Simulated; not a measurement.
# In2Co: the cost of one run

Program: an electronic-structure code. Level of theory: DFT PBE, scalar-relativistic, plane waves, PAW. These are calculated values, not measurements.

**1. The structure to begin with**

The structure is orthorhombic, space group Amm2 (No. 38). The conventional cell has a = 5.918 Å, b = 4.905 Å, c = 4.275 Å, α = 90.00°, β = 90.00°, γ = 90.00°. Around Co (site symmetry mm2) lie 8 In at 2.39 to 2.72 Å.

As a file:

```xyz
3
Lattice="5.9180 0.0000 0.0000 0.0000 2.4523 2.1374 0.0000 -2.4523 2.1374" Properties=species:S:1:pos:R:3 pbc="T T T"
In    4.7428    0.0000    3.5608
In    1.1752    0.0000    3.5608
Co    0.0000    0.0000    1.4798
```

A structure generator made this guess: random cell by space group and Wyckoff sites (Amm2, No. 38). The dimensions are guesses.

**2. A first look at the guess**

The input, input.yaml:

```yaml
crystal:
  lattice:
    - [5.9180156, 0.0, 0.0]
    - [0.0, 2.45233892, 2.13736827]
    - [0.0, -2.45233892, 2.13736827]
  atoms:
    - { symbol: In, position: [0.80142314, 0.83299544, 0.83299544] }
    - { symbol: In, position: [0.19857686, 0.83299544, 0.83299544] }
    - { symbol: Co, position: [0.0, 0.34616398, 0.34616398], spin: 3.0 }
basis:
  ecutwfc: 420
kpoints:
  mp_grid: { grid: [4, 6, 6] }
hamiltonian:
  xc: pbe
scf:
  occupations: { method: gaussian, width: 0.1 }
  lower_state_search: "off"
output:
  forces: true
  stress: true
  eigenvalues: true
  populations: true
magnetization:
  spin_polarized: true
```

On the command line:

```console
$ dft run input.yaml --threads 4 --pin off --max-ram 8192MiB --backend cpu --events-out ev --progress --plain --runs-dir out
```

Q: Estimate wall time and peak memory on 4 threads of Intel Xeon Platinum 8488C (Sapphire Rapids), shared host.

About 6.5 s, with a peak of 0.54 GiB.
